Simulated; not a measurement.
# ZnGeBr4: one candidate structure, part 3 of 3

Aim: relax ZnGeBr4 from this start, zircon type (I4_1/amd, No. 141), and see where it ends.

DFT PBE, scalar-relativistic, plane waves, PAW. The steps go on from the part before.

### 4 Full relaxation

input.yaml reads:

```yaml
crystal:
  lattice:
    - [-4.5904051867, 4.5904051867, 4.3467823167]
    - [4.5904051867, -4.5904051867, 4.3467823167]
    - [4.5904051867, 4.5904051867, -4.3467823167]
  atoms:
    - { symbol: Zn, position: [0.75, 0.25, 0.5] }
    - { symbol: Zn, position: [0.0, 0.0, 0.0] }
    - { symbol: Ge, position: [0.25, 0.75, 0.5] }
    - { symbol: Ge, position: [0.5, 0.5, 0.0] }
    - { symbol: Br, position: [0.1344523888, 0.4440676001, 0.6903847886] }
    - { symbol: Br, position: [0.1940676001, 0.0036828115, 0.8096152114] }
    - { symbol: Br, position: [0.7536828115, 0.4440676001, 0.3096152114] }
    - { symbol: Br, position: [0.1940676001, 0.3844523888, 0.1903847886] }
    - { symbol: Br, position: [0.6155476112, 0.8059323999, 0.8096152114] }
    - { symbol: Br, position: [0.5559323999, 0.8655476112, 0.3096152114] }
    - { symbol: Br, position: [0.9963171885, 0.8059323999, 0.1903847886] }
    - { symbol: Br, position: [0.5559323999, 0.2463171885, 0.6903847886] }
basis:
  ecutwfc: 420
kpoints:
  mp_grid: { grid: [4, 4, 4] }
hamiltonian:
  xc: pbe
scf:
  occupations: { method: gaussian, width: 0.02 }
output:
  forces: true
  stress: true
  eigenvalues: true
relax:
  adjacent_minimum: "off"
  f_tol: 0.01
  max_steps: 80
  cell: { stress_tol: 0.05 }
```

Command:

```sh
dft run input.yaml --threads 1 --pin off --max-ram 2560MiB --backend cpu --events-out ev --progress --plain --runs-dir out
```

Log:

```text
Warning: RAYON_NUM_THREADS=1 ignored (pool sized by the plan → 1); use --threads N
Engine: dft, aarch64-unknown-linux-gnu
Pseudopotentials: kind: paw
Pseudopotential: Zn, paw, valence charge 12, recommended cutoff 420 eV (normal), Zn.paw
Pseudopotential: Ge, paw, valence charge 14, recommended cutoff 420 eV (normal), Ge.paw
Pseudopotential: Br, paw, valence charge 7, recommended cutoff 420 eV (normal), Br.paw
Functional definition: PBE
  parameter kappa = 0.804
  parameter beta = 0.06672455060314922
  exchange = pbe_x(kappa = kappa, mu = beta*pi^2/3)
  correlation = pbe_c(beta = beta)
Crystal: 12 atoms, lattice volume = 366.378 Å³
Basis set: ecut = 420 eV, 7171 PW (Γ), exchange–correlation on 108×108×108 points (8 copies of the dense FFT grid, shifted against one another)
Bands: 66, of which v1, the nominal top of the filled ones, is band 54 counted from 1 (53 counted from 0)
Symmetry: 16 space group operations
Space group: I41/amd (ITA 141), of the structure as read, at distance tolerance 7.2e-5 Å
k-points: 13 of 64
Non-local potential: Zn, projectors of the file, l = 0: 2, l = 1: 2, l = 2: 3, l = 3: 1
Non-local potential: Ge, projectors of the file, l = 0: 2, l = 1: 2, l = 2: 3, l = 3: 1
Non-local potential: Br, projectors of the file, l = 0: 2, l = 1: 2, l = 2: 2
PAW form: soft (Blöchl's): semilocal exchange-correlation on the pseudo side does not see the compensation charge
PAW one-centre angular grid: Zn, 590 points (default); XC on 64 Gauss nodes
PAW one-centre angular grid: Ge, 590 points (default); XC on 64 Gauss nodes
PAW one-centre angular grid: Br, 110 points (default); XC on 64 Gauss nodes
Initial density: superposition of atomic densities (neutral atoms: chi_scale 0, normalization atom), corrected by the library's trained network
Initial wavefunctions: pseudopotential atomic-orbital guess
Functional: x = pbe(κ = 0.804, μ = 0.2195149727645171), c = pbe(β = 0.06672455060314922)
SCF iter   1: F=—  HF=-37500.823954 eV  |F-HF|=—  |Δ(HF+E_count)|=         —  Δρ=1.12e-3  dr2=6.45e-3  ethr=1.77e-3  ⟨swp⟩=8.8  Hψ=3940  notcnv=0  defer=9
preconditioner: auto → Resta (q_TF=auto, 2.226 Å⁻¹)  ε∞=4.5  [insulator: Δε(μ)=2.327 eV  Ē_g=9.787 eV  σ=0.020 eV  W_gap=1.00  n_scr=70 (ndim 8)  ℏωp=18.2 eV  f_vac=0.110  D(μ)=0.00/eV (n_scr^D=0)  ε∞_Penn≈4.5]
SCF iter   2: F=—  HF=-37500.829043 eV  |F-HF|=—  |Δ(HF+E_count)|=   5.09e-3  Δρ=6.09e-4  dr2=1.20e-3  ethr=5.98e-6  ⟨swp⟩=3.2  Hψ=2146  notcnv=0  defer=63
SCF iter   3: F=—  HF=-37500.829909 eV  |F-HF|=—  |Δ(HF+E_count)|=   8.66e-4  Δρ=2.31e-4  dr2=1.23e-4  ethr=1.11e-6  ⟨swp⟩=2.0  Hψ=1491  notcnv=0  defer=63
SCF iter   4: F=—  HF=-37500.830089 eV  |F-HF|=—  |Δ(HF+E_count)|=   1.80e-4  Δρ=9.62e-5  dr2=2.43e-5  ethr=1.14e-7  ⟨swp⟩=2.0  Hψ=1495  notcnv=0  defer=63
SCF iter   5: F=—  HF=-37500.830059 eV  |F-HF|=—  |Δ(HF+E_count)|=   3.04e-5  Δρ=4.98e-5  dr2=7.50e-6  ethr=2.25e-8  ⟨swp⟩=2.4  Hψ=1283  notcnv=0  defer=63
SCF iter   6: F=—  HF=-37500.830069 eV  |F-HF|=—  |Δ(HF+E_count)|=   9.87e-6  Δρ=1.70e-5  dr2=1.47e-6  ethr=6.94e-9  ⟨swp⟩=2.5  Hψ=1407  notcnv=0  defer=63
SCF iter   7: F=—  HF=-37500.830072 eV  |F-HF|=—  |Δ(HF+E_count)|=   3.23e-6  Δρ=6.13e-6  dr2=3.10e-7  ethr=1.36e-9  ⟨swp⟩=2.0  Hψ=1493  notcnv=0  defer=63
SCF iter   8: F=-37500.830073 eV  HF=-37500.830073 eV  |F-HF|=2.29e-8  |Δ(HF+E_count)|=   7.28e-7  Δρ=1.53e-6  dr2=2.02e-8  ethr=9.26e-11  ⟨swp⟩=12.2  Hψ=4085  notcnv=0
SCF 1 converged in 8 iterations: F = -37500.830073 eV  dr2 = 2.02e-8
relax step   1: F+E_penalty+E_count = -37500.83007276 eV  Δ(F+E_penalty+E_count) = +0.000e0 eV  max|allowed force component| = 4.595e-3 eV/Å  Δτ_max = 0.0000 Å  P = +0.128 GPa  Ω = 366.378 Å³  (8 SCF iters, dr2 threshold 1.00e-7 eV, accepted)
Crystal: 12 atoms, lattice volume = 368.335 Å³
Basis set: ecut = 420 eV, 7243 PW (Γ), exchange–correlation on 108×108×108 points (8 copies of the dense FFT grid, shifted against one another)
Initial density: handed on by an earlier stage of this run
Initial wavefunctions: those handed on with the density
iter 1 solved again at ethr=5.52e-7 eV; its pass at ethr=3.10e-3 eV (dr2=5.96e-4 eV) is discarded
SCF iter   1: F=—  HF=-37500.831379 eV  |F-HF|=—  |Δ(HF+E_count)|=         —  Δρ=2.63e-4  dr2=5.05e-4  ethr=5.52e-7  ⟨swp⟩=3.1  Hψ=4025  notcnv=0
preconditioner: auto → Resta (q_TF=auto, 2.224 Å⁻¹)  ε∞=4.4  [insulator: Δε(μ)=2.385 eV  Ē_g=9.779 eV  σ=0.020 eV  W_gap=1.00  n_scr=70 (ndim 8)  ℏωp=18.2 eV  f_vac=0.113  D(μ)=0.00/eV (n_scr^D=0)  ε∞_Penn≈4.4]
SCF iter   2: F=—  HF=-37500.831254 eV  |F-HF|=—  |Δ(HF+E_count)|=   1.25e-4  Δρ=1.30e-4  dr2=9.91e-5  ethr=4.68e-7  ⟨swp⟩=2.7  Hψ=1453  notcnv=0
SCF iter   3: F=—  HF=-37500.831242 eV  |F-HF|=—  |Δ(HF+E_count)|=   1.15e-5  Δρ=6.87e-5  dr2=1.96e-5  ethr=9.18e-8  ⟨swp⟩=2.4  Hψ=1434  notcnv=0
SCF iter   4: F=—  HF=-37500.831164 eV  |F-HF|=—  |Δ(HF+E_count)|=   7.88e-5  Δρ=2.79e-5  dr2=2.92e-6  ethr=1.81e-8  ⟨swp⟩=2.0  Hψ=1446  notcnv=0
SCF iter   5: F=—  HF=-37500.831164 eV  |F-HF|=—  |Δ(HF+E_count)|=   3.02e-7  Δρ=7.70e-6  dr2=3.25e-7  ethr=2.70e-9  ⟨swp⟩=2.0  Hψ=1560  notcnv=0
SCF iter   6: F=-37500.831164 eV  HF=-37500.831164 eV  |F-HF|=7.55e-8  |Δ(HF+E_count)|=   1.27e-7  Δρ=3.75e-6  dr2=6.33e-8  ethr=7.79e-11  ⟨swp⟩=6.9  Hψ=3927  notcnv=0
SCF 2 converged in 6 iterations: F = -37500.831164 eV  dr2 = 6.33e-8
relax step   2: F+E_penalty+E_count = -37500.83116402 eV  Δ(F+E_penalty+E_count) = -1.091e-3 eV  max|allowed force component| = 4.543e-3 eV/Å  Δτ_max = 0.0011 Å  P = -0.026 GPa  Ω = 368.335 Å³  energy of the carried Pulay correction = -3.025e-4 eV  (6 SCF iters, dr2 threshold 8.41e-8 eV, accepted)
Crystal: 12 atoms, lattice volume = 368.094 Å³
Basis set: ecut = 420 eV, 7235 PW (Γ), exchange–correlation on 108×108×108 points (8 copies of the dense FFT grid, shifted against one another)
iter 1 solved again at ethr=1.14e-7 eV; its pass at ethr=3.10e-3 eV (dr2=1.23e-4 eV) is discarded
SCF iter   1: F=—  HF=-37500.831409 eV  |F-HF|=—  |Δ(HF+E_count)|=         —  Δρ=1.48e-4  dr2=8.19e-5  ethr=1.14e-7  ⟨swp⟩=3.0  Hψ=3991  notcnv=0
preconditioner: auto → Resta (q_TF=auto, 2.224 Å⁻¹)  ε∞=4.4  [insulator: Δε(μ)=2.406 eV  Ē_g=9.780 eV  σ=0.020 eV  W_gap=1.00  n_scr=70 (ndim 8)  ℏωp=18.2 eV  f_vac=0.113  D(μ)=0.00/eV (n_scr^D=0)  ε∞_Penn≈4.4]
SCF iter   2: F=—  HF=-37500.831408 eV  |F-HF|=—  |Δ(HF+E_count)|=   1.11e-6  Δρ=7.99e-5  dr2=1.96e-5  ethr=7.59e-8  ⟨swp⟩=2.2  Hψ=1330  notcnv=0
SCF iter   3: F=—  HF=-37500.831400 eV  |F-HF|=—  |Δ(HF+E_count)|=   8.32e-6  Δρ=3.99e-5  dr2=4.09e-6  ethr=1.82e-8  ⟨swp⟩=2.8  Hψ=1636  notcnv=0
SCF iter   4: F=—  HF=-37500.831334 eV  |F-HF|=—  |Δ(HF+E_count)|=   6.59e-5  Δρ=9.56e-6  dr2=3.54e-7  ethr=3.79e-9  ⟨swp⟩=2.0  Hψ=1306  notcnv=0
SCF iter   5: F=—  HF=-37500.831334 eV  |F-HF|=—  |Δ(HF+E_count)|=   7.91e-8  Δρ=2.41e-6  dr2=2.34e-8  ethr=3.27e-10  ⟨swp⟩=2.0  Hψ=1305  notcnv=0
SCF iter   6: F=-37500.831334 eV  HF=-37500.831334 eV  |F-HF|=9.31e-10  |Δ(HF+E_count)|=   1.31e-8  Δρ=9.66e-7  dr2=3.70e-9  ethr=1.08e-11  ⟨swp⟩=5.9  Hψ=3301  notcnv=0
SCF 3 converged in 6 iterations: F = -37500.831334 eV  dr2 = 3.70e-9
relax step   3: F+E_penalty+E_count = -37500.83133408 eV  Δ(F+E_penalty+E_count) = -1.701e-4 eV  max|allowed force component| = 9.556e-3 eV/Å  Δτ_max = 0.0034 Å  P = -0.002 GPa  Ω = 368.094 Å³  energy of the carried Pulay correction = -2.580e-4 eV  (6 SCF iters, dr2 threshold 1.16e-8 eV, accepted)
Initial wavefunctions: pseudopotential atomic-orbital guess (no wavefunctions were taken with the density)
iter 1 solved again at ethr=5.86e-7 eV; its pass at ethr=3.10e-3 eV (dr2=6.33e-4 eV) is discarded
SCF iter   1: F=—  HF=-37500.828053 eV  |F-HF|=—  |Δ(HF+E_count)|=         —  Δρ=1.35e-4  dr2=1.50e-6  ethr=5.86e-7  ⟨swp⟩=3.9  Hψ=6382  notcnv=0
preconditioner: auto → Resta (q_TF=auto, 2.224 Å⁻¹)  ε∞=4.4  [insulator: Δε(μ)=2.407 eV  Ē_g=9.780 eV  σ=0.020 eV  W_gap=1.00  n_scr=70 (ndim 8)  ℏωp=18.2 eV  f_vac=0.113  D(μ)=0.00/eV (n_scr^D=0)  ε∞_Penn≈4.4]
SCF iter   2: F=—  HF=-37500.830682 eV  |F-HF|=—  |Δ(HF+E_count)|=   2.63e-3  Δρ=6.85e-5  dr2=4.30e-7  ethr=1.38e-9  ⟨swp⟩=3.0  Hψ=2069  notcnv=0
SCF iter   3: F=—  HF=-37500.831585 eV  |F-HF|=—  |Δ(HF+E_count)|=   9.03e-4  Δρ=1.20e-5  dr2=4.95e-8  ethr=3.98e-10  ⟨swp⟩=2.0  Hψ=1560  notcnv=0
SCF iter   4: F=—  HF=-37500.831610 eV  |F-HF|=—  |Δ(HF+E_count)|=   2.46e-5  Δρ=1.24e-6  dr2=2.44e-9  ethr=4.59e-11  ⟨swp⟩=2.0  Hψ=1560  notcnv=0
SCF iter   5: F=—  HF=-37500.831610 eV  |F-HF|=—  |Δ(HF+E_count)|=   1.18e-7  Δρ=5.85e-7  dr2=6.04e-10  ethr=2.26e-12  ⟨swp⟩=2.4  Hψ=1581  notcnv=0
SCF iter   6: F=—  HF=-37500.831610 eV  |F-HF|=—  |Δ(HF+E_count)|=   2.63e-8  Δρ=1.97e-7  dr2=1.40e-10  ethr=1.00e-12  ⟨swp⟩=2.2  Hψ=1370  notcnv=0
SCF iter   7: F=-37500.831610 eV  HF=-37500.831610 eV  |F-HF|=1.60e-10  |Δ(HF+E_count)|=   3.41e-9  Δρ=4.98e-8  dr2=7.09e-12  ethr=1.00e-12  ⟨swp⟩=4.8  Hψ=3009  notcnv=0
SCF 4 converged in 7 iterations: F = -37500.831610 eV  dr2 = 7.09e-12
relax step   4: F+E_penalty+E_count = -37500.83160988 eV  Δ(F+E_penalty+E_count) = -2.758e-4 eV  max|allowed force component| = 9.571e-3 eV/Å  Δτ_max = 0.0000 Å  P = -0.002 GPa  Ω = 368.094 Å³  stress off target by 4.16e-3 GPa  SCF on the basis re-selected at this cell (its energy is not comparable with the rows above)  (7 SCF iters)
basis re-selected at this cell: Δ(F+E_penalty+E_count) = -2.758e-4 eV, ΔP = -0.000 GPa vs the last step (what re-selecting the basis moved, of the pressure what is left beyond the Pulay correction that the steps carried, after the strain that the cell walked since its last selection, with what the two solves' SCF thresholds leave and, on support functions, any second-order correction that the steps lacked; it is no measure of the basis error at this ecutwfc). This SCF's stress stands 4.16e-3 GPa from its target on what of the cell is left free (relax.cell.stress_tol is 5.00e-2 GPa) and its largest allowed force component is 9.57e-3 eV/Å (relax.f_tol is 1.00e-2 eV/Å): within both
SCF converged after 7 iterations
Free energy (F): -37500.831610 eV
Harris-Foulkes:  -37500.831610 eV  (|F-HF|=1.60e-10)
Internal energy: -37500.831610 eV  (E = F + TS)
E sigma→0 (E₀):  -37500.831610 eV
Fermi energy:    3.396376 eV
--- Per-component energies (eV) ---
  E_band       = -676.739430
  E_kinetic    = 1536.557755
  E_local      = -12279.105062  (includes V_loc(G=0)·N_el)
  E_nonlocal   = 2618.086090
  E_hartree    = 4995.074043
  E_xc         = -2532.708716
  E_vxc        = -1049.442730  (∫ρ·V_xc dr)
  E_paw        = -25658.768655  (= ΣΔE_a)
  E_vpaw       = -1492.983693  (= ΣTr[D̂ρ^β])
  E_aug_tail   = -0.000043  (compensation charges beyond the density's cutoff)
  E_ewald      = -6179.967021
  E_smearing   = -0.000000  (= −TS)
  E_closure    = 0.000000  (closes the sum)
  Σ components = -37500.831610   (vs F -37500.831610, Δ=0.00e0)
--- Forces (eV/Å), atoms counted from 1 ---
  atom   1  Zn     0.00000000    -0.00000000     0.00000000
  atom   2  Zn     0.00000000    -0.00000000     0.00000000
  atom   3  Ge     0.00000000     0.00000000     0.00000000
  atom   4  Ge     0.00000000     0.00000000     0.00000000
  atom   5  Br     0.00000000    -0.00957118    -0.00876945
  atom   6  Br     0.00957118    -0.00000000    -0.00876945
  atom   7  Br     0.00000000     0.00957118    -0.00876945
  atom   8  Br    -0.00957118    -0.00000000    -0.00876945
  atom   9  Br     0.00000000     0.00957118     0.00876945
  atom  10  Br     0.00957118     0.00000000     0.00876945
  atom  11  Br    -0.00000000    -0.00957118     0.00876945
  atom  12  Br    -0.00957118     0.00000000     0.00876945
  max |Σ_I F_I| component: 9.95e-18 eV/Å
--- Stress (GPa, compression-positive) ---
       -0.004164       0.000000       0.000000
        0.000000      -0.004164      -0.000000
       -0.000000      -0.000000       0.001890
  P = ⅓ Tr σ = -0.0021 GPa (-0.021 kbar)
--- Band table (eV; the first three rows and the last of 13) ---
  k-point 0: bands = ["-22.1490", "-22.1487", "-22.1437", "-22.1437", "-22.1437", "-22.1437", "-22.1377", "-22.1370", "-22.1333", "-22.1332", "-11.8170", "-11.2383", "-11.2383", "-11.2370", "-11.2076", "-11.1954", "-10.9583", "-10.9583", "-5.2300", "-4.6730", "-3.4794", "-3.4794", "-3.3876", "-3.3876", "-3.3564", "-3.3085", "-3.2977", "-3.2697", "-3.2523", "-3.2350", "-1.2061", "-1.0582", "-0.9901", "-0.7145", "-0.7145", "-0.3243", "-0.3243", "-0.2636", "0.0468", "0.3589", "0.8881", "0.8881", "1.1928", "1.3989", "1.3989", "1.5387", "1.6363", "1.6529", "1.6947", "1.6947", "1.7331", "1.7331", "1.8695", "1.9336", "4.5999", "5.8890", "5.8890", "6.2369", "6.3263", "6.4753", "6.4753", "7.7903", "8.6763", "8.9957", "8.9957", "9.5148"]
  k-point 1: bands = ["-22.1489", "-22.1487", "-22.1437", "-22.1437", "-22.1437", "-22.1437", "-22.1376", "-22.1371", "-22.1333", "-22.1332", "-11.7500", "-11.3728", "-11.2880", "-11.2621", "-11.1320", "-11.1095", "-10.9866", "-10.9665", "-5.0694", "-4.6558", "-3.4631", "-3.4620", "-3.3916", "-3.3687", "-3.3524", "-3.3125", "-3.3086", "-3.2696", "-3.2485", "-3.2368", "-1.7950", "-1.6524", "-1.1291", "-0.7933", "-0.3999", "-0.2196", "-0.1372", "0.1897", "0.3199", "0.3668", "0.8931", "1.1622", "1.1800", "1.2814", "1.3653", "1.4054", "1.6542", "1.6767", "1.7035", "1.7184", "1.7822", "1.8424", "1.8976", "2.0055", "4.8289", "5.2495", "5.4864", "5.7384", "5.9308", "6.2780", "7.1320", "8.1255", "8.7691", "8.8682", "9.0057", "9.2801"]
  k-point 2: bands = ["-22.1488", "-22.1488", "-22.1437", "-22.1437", "-22.1437", "-22.1437", "-22.1373", "-22.1373", "-22.1333", "-22.1333", "-11.5762", "-11.5762", "-11.2968", "-11.2968", "-11.0545", "-11.0545", "-11.0150", "-11.0150", "-4.7670", "-4.7670", "-3.4215", "-3.4215", "-3.4053", "-3.4053", "-3.3328", "-3.3328", "-3.2809", "-3.2809", "-3.2415", "-3.2415", "-2.0879", "-2.0879", "-1.0720", "-1.0720", "-0.3313", "-0.3313", "0.2426", "0.2426", "0.6984", "0.6984", "0.9620", "0.9620", "1.1655", "1.1655", "1.3991", "1.3991", "1.6810", "1.6810", "1.7099", "1.7099", "1.7758", "1.7758", "2.1866", "2.1866", "4.8344", "4.8344", "5.5039", "5.5039", "5.6246", "5.6246", "7.7990", "7.7990", "8.9145", "8.9145", "9.0159", "9.0159"]
  k-point 12: bands = ["-22.1488", "-22.1488", "-22.1437", "-22.1437", "-22.1437", "-22.1437", "-22.1373", "-22.1373", "-22.1333", "-22.1333", "-11.5278", "-11.5278", "-11.2574", "-11.2574", "-11.2237", "-11.2237", "-10.9404", "-10.9404", "-4.8070", "-4.8070", "-3.4954", "-3.4954", "-3.3905", "-3.3905", "-3.3565", "-3.3565", "-3.2847", "-3.2847", "-3.2407", "-3.2407", "-1.7256", "-1.7256", "-0.4701", "-0.4701", "-0.1179", "-0.1179", "0.0877", "0.0877", "0.3682", "0.3682", "0.6572", "0.6572", "1.1602", "1.1602", "1.1754", "1.1754", "1.4005", "1.4005", "1.5298", "1.5298", "1.6305", "1.6305", "1.6647", "1.6647", "5.6295", "5.6295", "6.4130", "6.4130", "6.5676", "6.5676", "6.9339", "6.9339", "8.5745", "8.5745", "9.4984", "9.4984"]
--- Relaxed structure (3 steps of the walk, 3 accepted, 1 SCFs on fresh bases) ---
  F+E_penalty+E_count = -37500.83160988 eV   max|allowed force component| = 9.571e-3 eV/Å   (the final SCF, on the basis selected at the relaxed cell)
  cell:  # Å, volume = 368.0938 Å³
    - [-4.60837718510653, 4.60837718510653, 4.333137283111583]
    - [4.60837718510653, -4.60837718510653, 4.333137283111583]
    - [4.60837718510653, 4.60837718510653, -4.333137283111583]
  atoms:
    - { symbol: Zn, position: [0.75, 0.25, 0.5] }
    - { symbol: Zn, position: [-2.0921248161305056e-20, -1.8706978406534487e-20, -2.2142697547705565e-21] }
    - { symbol: Ge, position: [0.25, 0.75, 0.5] }
    - { symbol: Ge, position: [0.5, 0.5, -2.214269754770558e-21] }
    - { symbol: Br, position: [0.13460173615468618, 0.4443154665477356, 0.6902862696069506] }
    - { symbol: Br, position: [0.19431546654773568, 0.004029196940785185, 0.8097137303930495] }
    - { symbol: Br, position: [0.7540291969407851, 0.4443154665477356, 0.3097137303930495] }
    - { symbol: Br, position: [0.19431546654773563, 0.3846017361546862, 0.19028626960695058] }
    - { symbol: Br, position: [0.6153982638453139, 0.8056845334522644, 0.8097137303930495] }
    - { symbol: Br, position: [0.5556845334522643, 0.8653982638453138, 0.3097137303930495] }
    - { symbol: Br, position: [0.9959708030592148, 0.8056845334522643, 0.19028626960695058] }
    - { symbol: Br, position: [0.5556845334522643, 0.24597080305921495, 0.6902862696069506] }
```

Wall time 1.7 min (1 thread of Arm Neoverse V1, shared host); peak memory 0.72 GiB.

The steps of the relaxation:

```csv
step,energy from step 1 (eV/cell),largest force component (eV/Å),pressure (GPa),volume (Å³)
1,0.0000,0.0046,0.13,366.38
2,-0.0011,0.0045,-0.03,368.33
3,-0.0013,0.0096,0.00,368.09
4,-0.0015,0.0096,0.00,368.09
```

Step 1 is the start. Step 4 repeats the geometry before it on a plane-wave basis chosen anew for that cell, so its energy need not be comparable with the rows above.

Lengths and angles in the start's conventional setting:

|  | before | after | change |
| --- | --- | --- | --- |
| a (Å) | 9.181 | 9.217 | +0.4 % |
| b (Å) | 9.181 | 9.217 | +0.4 % |
| c (Å) | 8.694 | 8.666 | -0.3 % |
| volume (Å³/atom) | 30.53 | 30.67 | +0.5 % |
| shortest distance (Å) | 2.429 | 2.431 | +0.1 % |
| space group (0.01 Å) | I4_1/amd | I4_1/amd | same |

The run keeps the 16 symmetry operations of the start, so it could not have lowered the symmetry.

### 5 A run with other settings

Changes to input.yaml since step 4:

```diff
@@ -21,3 +21,3 @@
 kpoints:
-  mp_grid: { grid: [4, 4, 4] }
+  mp_grid: { grid: [4, 3, 5] }
 hamiltonian:
@@ -26,6 +26,7 @@
   occupations: { method: gaussian, width: 0.02 }
+  max_iter: 50
 output:
   forces: true
+  eigenvalues: true
   stress: true
-  eigenvalues: true
 relax:
```

Command:

```sh
dft run input.yaml --threads 1 --pin off --max-ram 2560MiB --backend cpu --events-out ev --progress --plain --runs-dir out
```

Log (excerpt; [...] marks lines left out):

```text
Warning: crystal.symmetry: narrowed to the stabiliser of the k-point mesh — unitary ops 16 → 2; excluded 14 operations that carry a point of the 4×3×5 mesh (shift [0, 0, 0]) off the mesh (the run samples exactly the mesh kpoints.mp_grid names, as under crystal.symmetry.detect: false, and [...]
Warning: RAYON_NUM_THREADS=1 ignored (pool sized by the plan → 1); use --threads N
[...]
[... 3 set-up lines as earlier in the session ...]
[...]
    - { symbol: Br, position: [0.13458440528898635, 0.44424994456698663, 0.6902830392172218] }
    - { symbol: Br, position: [0.1943082522769074, 0.003977671562956808, 0.8097118922490877] }
    - { symbol: Br, position: [0.753982768036046, 0.4442889288546561, 0.30970669944622997] }
    - { symbol: Br, position: [0.19428908239545525, 0.38459386203640145, 0.19029260944035137] }
    - { symbol: Br, position: [0.6154155947110136, 0.8057500554330134, 0.8097169607827782] }
    - { symbol: Br, position: [0.5557109176045447, 0.8654061379635988, 0.30970739055964863] }
    - { symbol: Br, position: [0.9960172319639541, 0.8057110711453441, 0.19029330055377] }
    - { symbol: Br, position: [0.5556917477230925, 0.24602232843704297, 0.6902881077509122] }
```

It took 4 min on 1 thread of Arm Neoverse V1, shared host; peak memory 0.93 GiB.

### 6 Can this result be trusted?

The program finished normally, with warnings (symmetry narrowed by mesh). Its log warns: «crystal.symmetry: narrowed to the stabiliser of the k-point mesh — unitary ops 16 → 2; excluded 14 operations that carry a point of the 4×3×5 mesh (shift [0, 0 ...»

Look at the input: kpoints.mp_grid.grid is [4, 3, 5]. What could go wrong: uneven k-mesh. Here it did no harm, as the sound run's energy shows (within 1 meV an atom).

To undo it: set kpoints.mp_grid.grid to [4, 4, 4].

| run | ending | energy change | pressure (GPa) | gap (eV) | force (eV/Å) | cycles | time |
| --- | --- | --- | --- | --- | --- | --- | --- |
| step 4 | converged | 0 | 0.0 | 2.41 | 0.01 | - | 1.7 min |
| altered | converged | 0.0 meV/atom | 0.0 | 2.35 | 0.01 | - | 4 min |

Changing the k-point mesh moves the energy by 0.0 meV/atom, and the gap on the mesh goes from 2.41 to 2.35 eV. The energy is not variational in the mesh, so the sign tells nothing. The relaxations can also end on different shapes, since the mesh sets the symmetry kept. A gap read on a mesh depends on which points the mesh holds, and a coarse mesh shifts the density too. Cost: 4 min against 1.7 min.

### 7 Results

This closing draws on all 3 parts. Changes of volume or cell count from the first structure of part 1.

Formation energies count from the elements, computed with the same settings in runs not shown here.

| quantity | value |
| --- | --- |
| cell (conventional) | a = 9.217 Å, b = 9.217 Å, c = 8.666 Å, α = 90.00°, β = 90.00°, γ = 90.00° |
| space group | I4_1/amd (No. 141) |
| volume | 30.67 Å³/atom |
| gap on the mesh | 2.41 eV |
| formation energy from the elements | -0.613 eV/atom |

In words: The space group stayed I4_1/amd, and from the first guess the volume went from 28.52 to 30.67 Å³/atom. With -0.61 eV/atom it lies under the elements, which doesn't yet make it stable against other compounds of them.

The gaps are Kohn-Sham values of a semilocal functional, not quasiparticle or optical gaps. Such gaps usually fall short of the measured ones.
